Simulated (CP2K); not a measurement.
# UPBE/DZVP-MOLOPT-SR-GTH (core potential) run of Si2NH5F (SMILES F[SiH2]N[SiH2])

Aim: the vertical doublet–quartet gap of Si2NH5F at UPBE/DZVP-MOLOPT-SR-GTH (core potential), from 2 runs. 

The calculation is run with CP2K 2026.2.

1 further run of the same task is left out (set aside as unsound or not needed).

### 1 Starting point

Si2NH5F has 9 atoms, charge 0, and is taken as a doublet. As SMILES, `F[SiH2]N[SiH2]`. The coordinates come from a PBE0-D4/def2-TZVP relaxation. This is one conformer, not always the lowest.

Bond lengths: F1–Si2 1.600 Å, Si2–N3 1.712 Å, N3–Si4 1.736 Å, Si2–H5 1.480 Å, Si2–H6 1.477 Å, N3–H7 1.012 Å, Si4–H8 1.489 Å, Si4–H9 1.494 Å. Some angles: F1–Si2–N3 112.4°, Si2–N3–Si4 128.4°, F1–Si2–H5 106.1°, F1–Si2–H6 106.9°, N3–Si2–H5 109.2°, N3–Si2–H6 108.5°, Si2–N3–H7 115.7°, Si4–N3–H7 115.2°, N3–Si4–H8 106.6°, N3–Si4–H9 109.5°.

### 2 The energy at UPBE/DZVP-MOLOPT-SR-GTH (core potential)

molecule.inp

```
&GLOBAL
  PROJECT_NAME molecule
  RUN_TYPE ENERGY
  PRINT_LEVEL MEDIUM
&END GLOBAL

&FORCE_EVAL
  METHOD QUICKSTEP
  &DFT
    BASIS_SET_FILE_NAME BASIS_MOLOPT
    POTENTIAL_FILE_NAME GTH_POTENTIALS
    MULTIPLICITY 2
    SPIN_POLARIZED T
    &QS
      METHOD GPW
      EPS_DEFAULT 1.0E-10
    &END QS
    &MGRID
      CUTOFF 400
      REL_CUTOFF 50
      NGRIDS 4
    &END MGRID
    &POISSON
      PERIODIC NONE
      POISSON_SOLVER MULTIPOLE
    &END POISSON
    &SCF
      SCF_GUESS ATOMIC
      EPS_SCF 1.0E-05
      MAX_SCF 40
      &OT
        MINIMIZER DIIS
        PRECONDITIONER FULL_ALL
      &END OT
      &OUTER_SCF
        EPS_SCF 1.0E-05
        MAX_SCF 2
      &END OUTER_SCF
    &END SCF
    &XC
      &XC_FUNCTIONAL PBE
      &END XC_FUNCTIONAL
    &END XC
    &PRINT
      &MOMENTS
        PERIODIC F
        REFERENCE COM
        MAX_MOMENT 1
      &END MOMENTS
      &MO_CUBES
        NLUMO 2
        NHOMO -1
        WRITE_CUBE F
      &END MO_CUBES
      &HIRSHFELD OFF
      &END HIRSHFELD
    &END PRINT
  &END DFT
  &SUBSYS
    &CELL
      ABC 10 11.1 10.7
      PERIODIC NONE
    &END CELL
    &COORD
      F     -1.778200     1.208900    -1.181800
      Si    -0.288000     1.123600    -0.604900
      N      0.241500    -0.491400    -0.403000
      Si     0.023600    -1.533600     0.967900
      H      0.576300     1.799100    -1.598800
      H     -0.302800     1.779800     0.718800
      H      0.600400    -0.942200    -1.234500
      H     -0.246300    -0.650000     2.136200
      H      1.261800    -2.340700     1.182700
    &END COORD
    &TOPOLOGY
      &CENTER_COORDINATES
      &END CENTER_COORDINATES
    &END TOPOLOGY
    &KIND F
      BASIS_SET DZVP-MOLOPT-SR-GTH-q7
      POTENTIAL GTH-PBE-q7
    &END KIND
    &KIND Si
      BASIS_SET DZVP-MOLOPT-SR-GTH-q4
      POTENTIAL GTH-PBE-q4
    &END KIND
    &KIND N
      BASIS_SET DZVP-MOLOPT-SR-GTH-q5
      POTENTIAL GTH-PBE-q5
    &END KIND
    &KIND H
      BASIS_SET DZVP-MOLOPT-SR-GTH-q1
      POTENTIAL GTH-PBE-q1
    &END KIND
  &END SUBSYS
&END FORCE_EVAL
```

Started as:

```
$ OMP_NUM_THREADS=1 cp2k.psmp -i molecule.inp -o molecule.out
```

Output:

```text
CP2K| version string:                                       CP2K version 2026.2
[...]
 GLOBAL| Method name                                                        CP2K
[...]
 GLOBAL| Run type                                                         ENERGY
[...]
 DFT| Spin unrestricted (spin-polarized) Kohn-Sham calculation               UKS
 DFT| Multiplicity                                                             2
[...]
 DFT| Charge                                                                   0
[...]
 FUNCTIONAL| PBE:
 QS| Method:                                                                 GPW
[...]
 QS| Density cutoff [a.u.]:                                                200.0
[...]
 QS| Relative density cutoff [a.u.]:                                        25.0
[...]
                             - Atoms:                                          9
[...]
                             - Spherical basis functions:                     77
[...]
 Number of electrons:                                                         13
[...]
     1 OT DIIS     0.15E+00    2.7     0.09849846       -42.4684510850 -4.25E+01
[...]
    23 OT DIIS     0.15E+00    3.0     0.00000961       -45.0260559611 -2.34E-07
  *** SCF run converged in    23 steps ***
[...]
  Overlap energy of the core charge distribution:               0.00000014493206
  Self energy of the core charge distribution:               -116.73140621273724
  Core Hamiltonian energy:                                     32.57077347115617
  Hartree energy:                                              50.57342693050946
  Exchange-correlation energy:                                -11.43885029496946
  Total energy:                                               -45.02605596110901
[...]
                     Mulliken Population Analysis
 #  Atom  Element  Kind  Atomic population (alpha,beta) Net charge  Spin moment
       1     F        1         3.665253     3.665464    -0.330717    -0.000211
       2     Si       2         1.858990     1.843074     0.297936     0.015915
       3     N        3         2.691927     2.620774    -0.312701     0.071152
       4     Si       2         2.423943     1.582259    -0.006202     0.841685
       5     H        4         0.474354     0.471297     0.054349     0.003058
       6     H        4         0.472469     0.473017     0.054514    -0.000548
       7     H        4         0.434411     0.437714     0.127875    -0.003302
       8     H        4         0.485175     0.458379     0.056446     0.026796
       9     H        4         0.493478     0.448022     0.058500     0.045456
 # Total charge and spin       13.000000    12.000000    -0.000000     1.000000
[...]
  Dipole moment [Debye]
    X=  0.1422767E+01 Y= -0.5537346E+00 Z= -0.2868411E+00  Total=      1.5534371
[...]
 HOMO - LUMO gap [eV] :    4.593756
 ENERGY| Total FORCE_EVAL ( QS ) energy [hartree]            -45.026055961109009
[...]
```

It took 73 s on 1 thread of Arm Neoverse V1, shared host; peak memory 1.1 GiB.

### 3 The quartet

molecule.inp

```
&GLOBAL
  PROJECT_NAME molecule
  RUN_TYPE ENERGY
  PRINT_LEVEL MEDIUM
&END
&FORCE_EVAL
  METHOD QS
  &DFT
    BASIS_SET_FILE_NAME BASIS_MOLOPT
    POTENTIAL_FILE_NAME GTH_POTENTIALS
    MULTIPLICITY 4
    SPIN_POLARIZED T
    &QS
      METHOD GPW
      EPS_DEFAULT 1.0E-10
    &END
    &MGRID
      CUTOFF 400
      REL_CUTOFF 50
      NGRIDS 4
    &END
    &POISSON
      PERIODIC NONE
      POISSON_SOLVER MULTIPOLE
    &END
    &SCF
      SCF_GUESS ATOMIC
      EPS_SCF 1.0E-05
      MAX_SCF 40
      &OT
        MINIMIZER DIIS
        PRECONDITIONER FULL_ALL
      &END
      &OUTER_SCF
        EPS_SCF 1.0E-05
        MAX_SCF 2
      &END
    &END
    &XC
      &XC_FUNCTIONAL PBE
      &END
    &END
    &PRINT
      &MOMENTS
        PERIODIC F
        REFERENCE COM
        MAX_MOMENT 1
      &END
      &MO_CUBES
        NLUMO 2
        NHOMO -1
        WRITE_CUBE F
      &END
      &HIRSHFELD OFF
      &END
    &END
  &END
  &SUBSYS
    &CELL
      ABC 10 11.1 10.7
      PERIODIC NONE
    &END
    &COORD
      F     -1.778200     1.208900    -1.181800
      Si    -0.288000     1.123600    -0.604900
      N      0.241500    -0.491400    -0.403000
      Si     0.023600    -1.533600     0.967900
      H      0.576300     1.799100    -1.598800
      H     -0.302800     1.779800     0.718800
      H      0.600400    -0.942200    -1.234500
      H     -0.246300    -0.650000     2.136200
      H      1.261800    -2.340700     1.182700
    &END
    &TOPOLOGY
      &CENTER_COORDINATES
      &END
    &END
    &KIND F
      BASIS_SET DZVP-MOLOPT-SR-GTH-q7
      POTENTIAL GTH-PBE-q7
    &END
    &KIND Si
      BASIS_SET DZVP-MOLOPT-SR-GTH-q4
      POTENTIAL GTH-PBE-q4
    &END
    &KIND N
      BASIS_SET DZVP-MOLOPT-SR-GTH-q5
      POTENTIAL GTH-PBE-q5
    &END
    &KIND H
      BASIS_SET DZVP-MOLOPT-SR-GTH-q1
      POTENTIAL GTH-PBE-q1
    &END
  &END
&END
```

Started as:

```
$ OMP_NUM_THREADS=1 cp2k.psmp -i molecule.inp -o molecule.out
```

Output, cut to the lines that bear on the results:

```text
CP2K| version string:                                       CP2K version 2026.2
[...]
 GLOBAL| Method name                                                        CP2K
[...]
 GLOBAL| Run type                                                         ENERGY
[...]
 DFT| Spin unrestricted (spin-polarized) Kohn-Sham calculation               UKS
 DFT| Multiplicity                                                             4
[...]
 DFT| Charge                                                                   0
[...]
 FUNCTIONAL| PBE:
 QS| Method:                                                                 GPW
[...]
 QS| Density cutoff [a.u.]:                                                200.0
[...]
 QS| Relative density cutoff [a.u.]:                                        25.0
[...]
                             - Atoms:                                          9
[...]
                             - Spherical basis functions:                     77
[...]
 Number of electrons:                                                         14
[...]
     1 OT DIIS     0.15E+00    2.8     0.09004521       -42.7060032971 -4.27E+01
[...]
    19 OT DIIS     0.15E+00    3.0     0.00000900       -44.7765455651 -7.26E-08
  *** SCF run converged in    19 steps ***
[...]
  Overlap energy of the core charge distribution:               0.00000014493206
  Self energy of the core charge distribution:               -116.73140621273724
  Core Hamiltonian energy:                                     32.68943543239043
  Hartree energy:                                              50.65022325040680
  Exchange-correlation energy:                                -11.38479818008371
  Total energy:                                               -44.77654556509167
[...]
                     Mulliken Population Analysis
 #  Atom  Element  Kind  Atomic population (alpha,beta) Net charge  Spin moment
       1     F        1         3.671883     3.627034    -0.298917     0.044849
       2     Si       2         2.097790     1.756128     0.146082     0.341661
       3     N        3         2.827975     2.165562     0.006464     0.662413
       4     Si       2         2.950006     1.311581    -0.261588     1.638425
[...]
  Dipole moment [Debye]
    X=  0.1655899E+01 Y=  0.1748179E-01 Z= -0.1364108E+01  Total=      2.1454828
[...]
 HOMO - LUMO gap [eV] :    0.355950
 ENERGY| Total FORCE_EVAL ( QS ) energy [hartree]            -44.776545565091666
[...]
```

Run time: 3.1 min. Hardware: 1 thread of Arm Neoverse V1, shared host; peak memory 1.1 GiB.

### 4 Summary of results

Level: UPBE/DZVP-MOLOPT-SR-GTH (core potential).

| quantity | value |
| --- | --- |
| doublet: total energy | -45.02606 Eh |
| doublet: dipole moment | 1.55 D |
| doublet: HOMO energy (highest over α and β) | -4.66 eV |
| doublet: LUMO energy (lowest over α and β) | -2.78 eV |
| doublet: ⟨S²⟩ | 0.752 |
| quartet: total energy | -44.77655 Eh |
| quartet: dipole moment | 2.15 D |
| quartet: HOMO energy (highest over α and β) | -1.28 eV |
| quartet: ⟨S²⟩ | 3.756 |
| vertical energy of the quartet above the doublet | 6.790 eV |

**Reading.** At this shape the quartet lies 6.79 eV (655 kJ/mol) above the doublet.
